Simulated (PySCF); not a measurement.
# OsBr₆ (-2): ligand-field states, part 2 of 3

PySCF 2.14.0. Atoms count from 0. The steps go on from the part before.

## 5. Ligand-field states: state-averaged CASSCF (bond length × 0.98) in water

What the job is given:

```
{"job": {"kind": "lf", "basis": {"metal": "x2c-TZVPall", "ligand": "x2c-SVPall"}, "nevpt": true, "solvent": "water", "reuse": true}, "charge": -2, "metal": "Os", "open_shell": "d4"}
Os     0.000000     0.000000     0.000000
Br     0.000000     0.000000     2.440200
Br     0.000000     0.000000    -2.440200
Br     2.440200     0.000000     0.000000
Br    -2.440200     0.000000     0.000000
Br     0.000000     2.440200     0.000000
Br    -0.000000    -2.440200     0.000000
```

With the program's defaults for keys left out, this is: state-averaged CASSCF of the metal d shell, SC-NEVPT2 on the averaged canonical orbitals, state-interaction spin-orbit coupling.

Standard output:

```text
basis functions 273, electrons 288, active (4e, 5o)
start from the orbitals of the previous structure
stage 1: DIIS on the effective Fock matrix, level shift 0.30
cycle   1  E = -32874.7431328437  dE = -3.287e+04  max|g| = 5.933e+01
cycle   2  E = -32876.6217320997  dE = -1.879e+00  max|g| = 2.721e-01
cycle   3  E = -32876.6681082275  dE = -4.638e-02  max|g| = 7.084e-02
cycle   4  E = -32876.6730111083  dE = -4.903e-03  max|g| = 2.654e-02
cycle   5  E = -32876.6736021274  dE = -5.910e-04  max|g| = 1.887e-02
cycle   6  E = -32876.6741348579  dE = -5.327e-04  max|g| = 1.094e-02
cycle   7  E = -32876.6743862981  dE = -2.514e-04  max|g| = 6.099e-03
cycle   8  E = -32876.6744286579  dE = -4.236e-05  max|g| = 3.128e-03
cycle   9  E = -32876.6744417095  dE = -1.305e-05  max|g| = 1.617e-03
cycle  10  E = -32876.6744444807  dE = -2.771e-06  max|g| = 8.190e-04
cycle  11  E = -32876.6744452807  dE = -8.001e-07  max|g| = 4.026e-04
cycle  12  E = -32876.6744455336  dE = -2.529e-07  max|g| = 2.259e-04
cycle  13  E = -32876.6744456272  dE = -9.357e-08  max|g| = 1.399e-04
cycle  14  E = -32876.6744456550  dE = -2.778e-08  max|g| = 9.958e-05
cycle  15  E = -32876.6744456653  dE = -1.030e-08  max|g| = 7.144e-05
cycle  16  E = -32876.6744456695  dE = -4.213e-09  max|g| = 5.141e-05
cycle  17  E = -32876.6744456713  dE = -1.848e-09  max|g| = 3.888e-05
cycle  18  E = -32876.6744456722  dE = -8.295e-10  max|g| = 3.120e-05
cycle  19  E = -32876.6744456727  dE = -5.457e-10  max|g| = 2.458e-05
cycle  20  E = -32876.6744456730  dE = -2.692e-10  max|g| = 2.047e-05
cycle  21  E = -32876.6744456732  dE = -1.892e-10  max|g| = 1.708e-05
cycle  22  E = -32876.6744456733  dE = -1.382e-10  max|g| = 1.444e-05
cycle  23  E = -32876.6744456734  dE = -7.276e-11  max|g| = 1.209e-05
cycle  24  E = -32876.6744456734  dE = -6.548e-11  max|g| = 9.952e-06
converged average energy = -32876.6744456734

 mult deg   label        CASSCF/cm-1   NEVPT2/cm-1
   3   3   3T1g                0.0           0.0
   1   3   1T2g             7308.0        7042.8
   1   2   1Eg              8274.6        7608.2
   1   1   1A1g            17112.3       16226.8
   5   2   5Eg             13814.2       20341.2
   3   2   3Eg             24085.8       29384.7
   3   3   3T1g            26664.0       32166.4
   3   3   3T2g            27201.1       32594.0
   3   1   3A1g            27945.7       32993.8
   3   1   3A2g            28822.1       33742.8
   3   2   3Eg             29330.4       33856.5
   1   3   1T2g            31323.4       36329.6
   1   1   1A2g            31403.4       36410.6
   1   3   1T1g            32864.4       37524.0
   1   2   1Eg             33796.7       37814.0
   1   1   1A1g            39014.3       40644.5
   3   3   3T2g            38514.9       41152.6
   3   3   3T1g            38462.4       41577.8
   1   3   1T1g            43582.3       45446.6
   1   3   1T2g            44949.2       46586.8
   5   3   5T2g            44156.2       54077.9
   3   3   3T1g            54266.4       62083.4
   3   3   3T2g            54665.7       62550.3
   3   3   3T2g            57926.8       64272.5
   3   3   3T1g            59408.7       65605.4
   3   2   3Eg             58298.2       65757.6
   1   3   1T2g            58968.4       66521.2
   1   2   1Eg             60378.0       67566.1
   1   1   1A1g            61407.9       68241.0
   1   3   1T2g            64519.0       69649.9
   1   3   1T1g            66383.7       71076.2
   3   3   3T1g            68133.1       71182.7
   1   1   1A2g            66333.1       71196.7
   3   1   3A2g            71288.0       74863.8
   1   2   1Eg             73065.3       75994.6
   1   3   1T2g            77978.9       78488.8
   1   2   1Eg             86102.6       84522.1
   1   1   1A1g            91467.7       88965.1
   3   3   3T1g            87732.1       93959.0
   3   3   3T2g            92337.4       97062.4
   1   3   1T1g            90992.4       97309.1
   1   3   1T2g            99639.4      101669.3
   1   1   1A1g           126385.7      126454.7

spin-orbit levels / cm-1
      0.00  x1  3T1g 0.89 1A1g 0.07
   3224.63  x3  3T1g 0.97
   5591.20  x3  3T1g 0.83 1T2g 0.15
   5769.91  x2  3T1g 0.87 1Eg 0.10
  12981.74  x3  1T2g 0.82 3T1g 0.15
  13355.02  x2  1Eg 0.87 3T1g 0.10
  22415.32  x1  1A1g 0.88 3T1g 0.07 3T1g 0.03
  25254.72  x1  5Eg 0.96
  25297.83  x3  5Eg 0.94
  25349.81  x2  5Eg 0.93
  25384.56  x3  5Eg 0.92
  25435.75  x1  5Eg 0.90 3T1g 0.03
  33091.13  x3  3Eg 0.68 3T1g 0.10 3T2g 0.08
  34234.53  x3  3Eg 0.89
  35358.43  x1  3T1g 0.88 5Eg 0.04
  35735.99  x3  3T1g 0.59 3A1g 0.13 3Eg 0.10
  36445.22  x2  3T2g 0.80 3T1g 0.06 3T1g 0.05
  36972.01  x3  3T2g 0.75 3Eg 0.14 3T1g 0.04
  37450.55  x3  3T2g 0.38 3Eg 0.37 1T2g 0.11
  37993.65  x3  3A2g 0.38 3T1g 0.34 3Eg 0.10
  38432.55  x3  3A1g 0.78 3T1g 0.14
  38623.68  x3  3A2g 0.48 3T1g 0.35 1T2g 0.03
  38648.51  x2  3T1g 0.88 3T2g 0.06
  39330.73  x3  3Eg 0.89 3T2g 0.05
  39554.12  x1  3T2g 0.81 1A2g 0.14 3T2g 0.05
  39672.29  x3  3Eg 0.37 3T2g 0.33 3T1g 0.21
```

Run time: 3.9 min. Hardware: 1 thread of Arm Neoverse N1, shared host; peak memory 0.67 GiB.

Warnings kept with the result: an active orbital is not mainly the metal shell.

An active orbital is only 59 % metal, under the run's own bar for a metal shell, so levels, ζ, ground spin and magnetism of this run may not be those of the metal's shell and are not read here.

## 6. Ligand-field states: state-averaged CASSCF (bond length × 1.02) in water

What the job is given:

```
{"job": {"kind": "lf", "basis": {"metal": "x2c-TZVPall", "ligand": "x2c-SVPall"}, "nevpt": true, "solvent": "water", "reuse": true}, "charge": -2, "metal": "Os", "open_shell": "d4"}
Os     0.000000     0.000000     0.000000
Br     0.000000     0.000000     2.539800
Br     0.000000     0.000000    -2.539800
Br     2.539800     0.000000     0.000000
Br    -2.539800     0.000000     0.000000
Br     0.000000     2.539800     0.000000
Br    -0.000000    -2.539800     0.000000
```

With the program's defaults for keys left out, this is: state-averaged CASSCF of the metal d shell, SC-NEVPT2 on the averaged canonical orbitals, state-interaction spin-orbit coupling.

Standard output:

```text
basis functions 273, electrons 288, active (4e, 5o)
start from the orbitals of the previous structure
stage 1: DIIS on the effective Fock matrix, level shift 0.30
cycle   1  E = -32874.5056910889  dE = -3.287e+04  max|g| = 6.051e+01
cycle   2  E = -32876.6527200693  dE = -2.147e+00  max|g| = 3.053e-01
cycle   3  E = -32876.7132987263  dE = -6.058e-02  max|g| = 8.102e-02
cycle   4  E = -32876.7204558067  dE = -7.157e-03  max|g| = 3.433e-02
cycle   5  E = -32876.7212851132  dE = -8.293e-04  max|g| = 2.403e-02
cycle   6  E = -32876.7220893788  dE = -8.043e-04  max|g| = 1.483e-02
cycle   7  E = -32876.7225385188  dE = -4.491e-04  max|g| = 8.081e-03
cycle   8  E = -32876.7226122264  dE = -7.371e-05  max|g| = 4.250e-03
cycle   9  E = -32876.7226342768  dE = -2.205e-05  max|g| = 2.192e-03
cycle  10  E = -32876.7226393671  dE = -5.090e-06  max|g| = 1.112e-03
...
cycle  34  E = -32876.7226417463  dE =  1.911e-08  max|g| = 9.904e-05
cycle  35  E = -32876.7226417076  dE =  3.866e-08  max|g| = 1.389e-04
cycle  36  E = -32876.7226416270  dE =  8.057e-08  max|g| = 2.231e-04
cycle  37  E = -32876.7226414564  dE =  1.706e-07  max|g| = 3.166e-04
cycle  38  E = -32876.7226410735  dE =  3.829e-07  max|g| = 4.607e-04
cycle  39  E = -32876.7226402435  dE =  8.299e-07  max|g| = 6.898e-04
cycle  40  E = -32876.7226384170  dE =  1.827e-06  max|g| = 1.040e-03
stage 2: quasi-Newton rotations from the point of smallest gradient
cycle  42  E = -32876.7226417827  dE = -5.341e-09  max|g| = 6.179e-05
cycle  43  E = -32876.7226417876  dE = -4.860e-09  max|g| = 2.175e-05
cycle  44  E = -32876.7226417882  dE = -6.039e-10  max|g| = 5.702e-06
converged average energy = -32876.7226417882

 mult deg   label        CASSCF/cm-1   NEVPT2/cm-1
   3   3   3T1g                0.0           0.0
   1   3   1T2g             7583.2        7437.6
   1   2   1Eg              8553.7        8055.1
   5   2   5Eg              8544.2       16323.8
   1   1   1A1g            16929.6       17060.3
   3   2   3Eg             19291.2       25860.6
   3   3   3T1g            22123.0       28912.9
   3   3   3T2g            22687.9       29367.5
   3   1   3A1g            23466.9       29782.7
   3   1   3A2g            24251.9       30527.6
   3   2   3Eg             24871.3       30708.1
   1   3   1T2g            26946.7       33263.9
   1   1   1A2g            27016.3       33363.8
   1   3   1T1g            28564.1       34571.9
   1   2   1Eg             29565.1       34774.1
   1   1   1A1g            35844.8       38000.4
   3   3   3T2g            34178.5       38387.2
   3   3   3T1g            33905.0       38849.8
   1   3   1T1g            39488.3       42885.2
   1   3   1T2g            40822.4       44065.8
   5   3   5T2g            34962.7       46901.4
   3   3   3T1g            45393.9       55135.9
   3   3   3T2g            45967.0       55683.0
   3   3   3T2g            49133.7       57414.6
   3   3   3T1g            51334.5       59060.3
   3   2   3Eg             49777.3       59200.7
   1   3   1T2g            50405.0       59855.3
   1   2   1Eg             51856.3       60955.1
   1   1   1A1g            52980.9       61685.1
   1   3   1T2g            56258.8       63136.8
   3   3   3T1g            59402.1       64478.5
   1   3   1T1g            58216.3       64678.0
   1   1   1A2g            57952.7       64724.8
   3   1   3A2g            63613.8       68963.4
   1   2   1Eg             65037.3       69789.0
   1   3   1T2g            70214.2       72348.2
   1   2   1Eg             78382.2       78671.9
   3   3   3T1g            75585.3       83370.4
   1   1   1A1g            83727.7       83517.3
   3   3   3T2g            80192.8       86601.1
   1   3   1T1g            78842.6       86837.2
   1   3   1T2g            87862.4       91238.1
   1   1   1A1g           111469.2      111576.1

spin-orbit levels / cm-1
      0.00  x1  3T1g 0.88 1A1g 0.07 5Eg 0.03
   3332.01  x1  3T1g 0.95 5Eg 0.03
   3332.04  x2  3T1g 0.95 5Eg 0.03
   5785.97  x3  3T1g 0.83 1T2g 0.14
   5975.47  x1  3T1g 0.87 1Eg 0.09
   5975.49  x1  3T1g 0.87 1Eg 0.09
  13528.74  x2  1T2g 0.81 3T1g 0.14
  13528.78  x1  1T2g 0.81 3T1g 0.14
  13932.48  x1  1Eg 0.87 3T1g 0.09
  13932.51  x1  1Eg 0.87 3T1g 0.09
  21531.66  x1  5Eg 0.96
  21610.18  x2  5Eg 0.94
  21610.32  x1  5Eg 0.94
  21701.87  x2  5Eg 0.92
  21751.18  x1  5Eg 0.90 3T1g 0.03
  21751.31  x2  5Eg 0.90 3T1g 0.03
  21820.50  x1  5Eg 0.89 3T1g 0.04
  23264.40  x1  1A1g 0.83 3T1g 0.08 3T1g 0.05
  29856.14  x2  3Eg 0.69 3T1g 0.09 3T2g 0.07
  29856.22  x1  3Eg 0.69 3T1g 0.09 3T2g 0.07
  31006.20  x1  3Eg 0.89
  31006.29  x2  3Eg 0.89
  32371.21  x1  3T1g 0.85 1A1g 0.06 5Eg 0.04
  32665.63  x1  3T1g 0.61 3A1g 0.12 3Eg 0.11
  32665.64  x2  3T1g 0.61 3A1g 0.12 3Eg 0.11
  33420.20  x1  3T2g 0.78 3T1g 0.06 3T1g 0.06
  33420.23  x1  3T2g 0.78 3T1g 0.06 3T1g 0.06
  33886.93  x3  3T2g 0.76 3Eg 0.12 3T1g 0.03
  34512.20  x1  3Eg 0.38 3T2g 0.37 1T2g 0.10
  34512.22  x2  3Eg 0.38 3T2g 0.37 1T2g 0.10
```

Run time: 6 min. Hardware: 1 thread of Arm Neoverse N1, shared host; peak memory 0.67 GiB.

Warnings kept with the result: strongly covalent, metal-shell active space is small for this complex.

Key values:

| quantity | value |
| --- | --- |
| spin-orbit constant ζ | 2813 cm⁻¹ |

Powder susceptibility:

| T (K) | χT (cm³ K/mol) | μ(eff) |
| --- | --- | --- |
| 2 | 0.002 | 0.11 |
| 5 | 0.004 | 0.18 |
| 10 | 0.008 | 0.25 |
| 20 | 0.015 | 0.35 |
| 30 | 0.023 | 0.43 |
| 50 | 0.039 | 0.56 |
| 75 | 0.058 | 0.68 |
| 100 | 0.077 | 0.79 |
| 150 | 0.116 | 0.96 |
| 200 | 0.154 | 1.11 |
| 250 | 0.193 | 1.24 |
| 300 | 0.232 | 1.36 |

## 7. Ligand-field states: state-averaged CASSCF (bond length × 1.05) in water

What the job is given:

```
{"job": {"kind": "lf", "basis": {"metal": "x2c-TZVPall", "ligand": "x2c-SVPall"}, "nevpt": true, "solvent": "water", "reuse": true}, "charge": -2, "metal": "Os", "open_shell": "d4"}
Os     0.000000     0.000000     0.000000
Br     0.000000     0.000000     2.614500
Br     0.000000     0.000000    -2.614500
Br     2.614500     0.000000     0.000000
Br    -2.614500     0.000000     0.000000
Br     0.000000     2.614500     0.000000
Br    -0.000000    -2.614500     0.000000
```

Method: state-averaged CASSCF of the metal d shell, SC-NEVPT2 on the averaged canonical orbitals, state-interaction spin-orbit coupling.

Standard output:

```text
basis functions 273, electrons 288, active (4e, 5o)
start from the orbitals of the previous structure
stage 1: DIIS on the effective Fock matrix, level shift 0.30
cycle   1  E = -32875.8788108192  dE = -3.288e+04  max|g| = 3.661e+01
cycle   2  E = -32876.7047859035  dE = -8.260e-01  max|g| = 1.938e-01
cycle   3  E = -32876.7309003206  dE = -2.611e-02  max|g| = 5.097e-02
cycle   4  E = -32876.7330997556  dE = -2.199e-03  max|g| = 3.869e-02
cycle   5  E = -32876.7350689396  dE = -1.969e-03  max|g| = 1.920e-02
cycle   6  E = -32876.7356125612  dE = -5.436e-04  max|g| = 9.917e-03
cycle   7  E = -32876.7356989072  dE = -8.635e-05  max|g| = 6.860e-03
cycle   8  E = -32876.7357935071  dE = -9.460e-05  max|g| = 3.546e-03
cycle   9  E = -32876.7358110413  dE = -1.753e-05  max|g| = 1.932e-03
cycle  10  E = -32876.7358147425  dE = -3.701e-06  max|g| = 9.840e-04
...
cycle  33  E = -32876.7358160039  dE =  1.768e-09  max|g| = 3.151e-05
cycle  34  E = -32876.7358159990  dE =  4.933e-09  max|g| = 5.185e-05
cycle  35  E = -32876.7358159861  dE =  1.287e-08  max|g| = 8.408e-05
cycle  36  E = -32876.7358159532  dE =  3.297e-08  max|g| = 1.350e-04
cycle  37  E = -32876.7358158714  dE =  8.172e-08  max|g| = 2.131e-04
cycle  38  E = -32876.7358156666  dE =  2.048e-07  max|g| = 3.356e-04
cycle  39  E = -32876.7358151535  dE =  5.131e-07  max|g| = 5.364e-04
cycle  40  E = -32876.7358138709  dE =  1.283e-06  max|g| = 6.755e-04
stage 2: quasi-Newton rotations from the point of smallest gradient
cycle  42  E = -32876.7358160064  dE = -6.548e-10  max|g| = 2.585e-05
cycle  43  E = -32876.7358160072  dE = -8.004e-10  max|g| = 7.796e-06
converged average energy = -32876.7358160072

 mult deg   label        CASSCF/cm-1   NEVPT2/cm-1
   3   3   3T1g                0.0           0.0
   1   3   1T2g             7731.7        7690.9
   1   2   1Eg              8707.6        8369.3
   5   2   5Eg              5153.4       13990.4
   1   1   1A1g            16534.5       17644.3
   3   2   3Eg             16152.7       23792.5
   3   3   3T1g            19199.8       27066.4
   3   3   3T2g            19776.3       27540.8
   3   1   3A1g            20565.5       27952.5
   3   1   3A2g            21271.4       28690.6
   3   2   3Eg             21959.1       28915.1
   1   3   1T2g            24096.1       31511.2
   1   1   1A2g            24144.8       31617.5
   1   3   1T1g            25748.3       32893.2
   1   2   1Eg             26807.5       32986.8
   1   1   1A1g            33955.9       36454.2
   3   3   3T2g            31295.9       36864.9
   3   3   3T1g            30828.0       37338.4
   1   3   1T1g            36749.7       41435.2
   1   3   1T2g            38023.5       42614.3
   5   3   5T2g            29159.3       42719.8
   3   3   3T1g            39738.8       51013.5
   3   3   3T2g            40449.9       51576.1
   3   3   3T2g            43514.8       53315.7
   3   3   3T1g            46284.6       55212.2
   3   2   3Eg             44384.7       55364.0
   1   3   1T2g            44935.5       55877.6
   1   2   1Eg             46433.2       57050.6
   1   1   1A1g            47630.0       57802.6
   1   3   1T2g            50980.6       59239.1
   3   3   3T1g            53756.1       60393.3
   1   1   1A2g            52606.3       60872.0
   1   3   1T1g            53016.9       60875.1
   3   1   3A2g            58759.4       65533.2
   1   2   1Eg             59901.9       66075.1
   1   3   1T2g            65241.9       68635.3
   1   2   1Eg             73403.5       75113.1
   3   3   3T1g            68071.5       76904.4
   1   1   1A1g            78637.1       80170.5
   3   3   3T2g            72642.3       80178.1
   1   3   1T1g            71282.4       80403.7
   1   3   1T2g            80514.9       84707.3
   1   1   1A1g           102533.9      102019.9

spin-orbit levels / cm-1
      0.00  x1  3T1g 0.86 1A1g 0.06 5Eg 0.04
   3382.48  x2  3T1g 0.94 5Eg 0.04
   3382.49  x1  3T1g 0.94 5Eg 0.04
   5887.59  x2  3T1g 0.82 1T2g 0.14
   5887.61  x1  3T1g 0.82 1T2g 0.14
   6088.01  x1  3T1g 0.86 1Eg 0.08
   6088.03  x1  3T1g 0.86 1Eg 0.08
  13850.82  x1  1T2g 0.80 3T1g 0.14
  13850.83  x2  1T2g 0.80 3T1g 0.14
  14289.24  x1  1Eg 0.86 3T1g 0.08 3T2g 0.03
  14289.28  x1  1Eg 0.86 3T1g 0.08 3T2g 0.03
  19377.70  x1  5Eg 0.96
  19491.41  x1  5Eg 0.93
  19491.43  x2  5Eg 0.93
  19622.67  x2  5Eg 0.90 3T1g 0.03
  19672.65  x2  5Eg 0.89 3T1g 0.04
  19672.68  x1  5Eg 0.89 3T1g 0.04
  19754.03  x1  5Eg 0.88 3T1g 0.05
  23714.48  x1  1A1g 0.78 3T1g 0.08 3T1g 0.06
  27969.29  x1  3Eg 0.71 3T1g 0.09 3T2g 0.07
  27969.34  x2  3Eg 0.71 3T1g 0.09 3T2g 0.07
  29119.06  x2  3Eg 0.89
  29119.11  x1  3Eg 0.89
  30739.16  x1  3T1g 0.81 1A1g 0.10 5Eg 0.04
  30912.09  x1  3T1g 0.62 3A1g 0.12 3Eg 0.11
  30912.11  x2  3T1g 0.62 3A1g 0.12 3Eg 0.11
  31707.52  x1  3T2g 0.76 3T1g 0.07 3T1g 0.06
  31707.54  x1  3T2g 0.76 3T1g 0.07 3T1g 0.06
  32119.80  x1  3T2g 0.77 3Eg 0.10 5T2g 0.03
  32119.82  x2  3T2g 0.77 3Eg 0.10 5T2g 0.03
```

Wall time 5.8 min (1 thread of Arm Neoverse N1, shared host); peak memory 0.68 GiB.

Warnings kept with the result: strongly covalent, metal-shell active space is small for this complex.

Key values:

| quantity | value |
| --- | --- |
| spin-orbit constant ζ | 2850 cm⁻¹ |

Powder susceptibility:

| T (K) | χT (cm³ K/mol) | μ(eff) |
| --- | --- | --- |
| 2 | 0.002 | 0.11 |
| 20 | 0.015 | 0.35 |
| 100 | 0.076 | 0.78 |
| 300 | 0.229 | 1.35 |

(Part 2 of 3 ends here.)
